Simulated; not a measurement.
**BaTiO3 (Pm-3m): equation of state**

One table from this session's results is given with a row withheld; the runs are named, their logs left out.

Computed with an electronic-structure code (DFT LDA, scalar-relativistic, plane waves, PAW, unless a step's input says otherwise).

**Starting point**

Symmetry: Pm-3m, No. 221, cubic system. Conventional cell: a = 3.935 Å, b = 3.935 Å, c = 3.935 Å, α = 90.00°, β = 90.00°, γ = 90.00°. Around Ba (site symmetry m-3m) lie 12 O at 2.78 Å. Around Ti (site symmetry m-3m) lie 6 O at 1.97 Å. O (site symmetry 4/mmm) has 2 Ti at 1.97 Å and 4 Ba at 2.78 Å as nearest neighbours.

As a file:

```
CELL_PARAMETERS angstrom
3.93453 0.00000 0.00000
0.00000 3.93453 0.00000
0.00000 0.00000 3.93453
ATOMIC_POSITIONS crystal
Ba 0.50000 0.50000 0.50000
Ti 0.00000 0.00000 0.00000
O 0.50000 0.00000 0.00000
O 0.00000 0.50000 0.00000
O 0.00000 0.00000 0.50000
```

This cell comes from an earlier session at LDA: 12.182 Å³/atom at 0.00 GPa, on a 6×6×6 mesh.

Volume factors to run: 0.980, 1.020, 0.960, 1.040.

The first run:

input.yaml

```yaml
crystal:
  lattice:
    - [3.9081212139, 0.0, 0.0]
    - [0.0, 3.9081212139, 0.0]
    - [0.0, 0.0, 3.9081212139]
  atoms:
    - { symbol: Ba, position: [0.5, 0.5, 0.5] }
    - { symbol: Ti, position: [0.0, 0.0, 0.0] }
    - { symbol: O, position: [0.5, 0.0, 0.0] }
    - { symbol: O, position: [0.0, 0.5, 0.0] }
    - { symbol: O, position: [0.0, 0.0, 0.5] }
basis:
  ecutwfc: 420
  ecutrho_ratio: 4
kpoints:
  mp_grid: { grid: [6, 6, 6] }
hamiltonian:
  xc: lda
scf:
  occupations: { method: gaussian, width: 0.05 }
output:
  forces: true
  stress: true
  eigenvalues: true
```

Started as:

```bash
$ dft run input.yaml --threads 2 --pin off --max-ram 5120MiB --backend cpu --events-out ev --progress --plain --runs-dir out
```

Steps of the session up to this table: At 0.980 of the relaxed volume; At 1.020 of the relaxed volume; Scaling the volume by 0.960; Scaling the volume by 1.040.

One table of the session follows, with a row left open; its other results are not shown here.

It belongs to the step «Energy and pressure against volume». 

```
volume (Å³/atom)  energy (meV/atom)  pressure (GPa)  gap (eV)
          11.694              12.86            8.75      1.89
          11.938               3.14            4.13      1.87
          12.182               0.00            0.00      1.83
          12.425                  ?               ?         ?
          12.669              11.14           -7.03      1.75
```

Estimate the missing values for volume (Å³/atom) = 12.425.

Worked estimate for «energy (meV/atom)». A straight line through the neighbours (12.182, 0.00) and (12.669, 11.14) gives 0.00 + (11.14 − 0.00) × (12.425 − 12.182) / (12.669 − 12.182) = 5.56; a parabola fitted to 3 rows on both sides gives 2.66.

**Answer.** energy (meV/atom): 2.93; pressure (GPa): -3.71; gap (eV): 1.79. In «energy (meV/atom)» the line misses by +2.63 and the parabola by -0.27.

Time and hardware: 5 of the runs behind this (LDA single point; inputs of 5 atoms) took 1.7 to 30 s of wall time each (median 2 s), on 2 threads of Intel Xeon at 2.7 GHz. The hosts were shared with other jobs. The program was a development build.
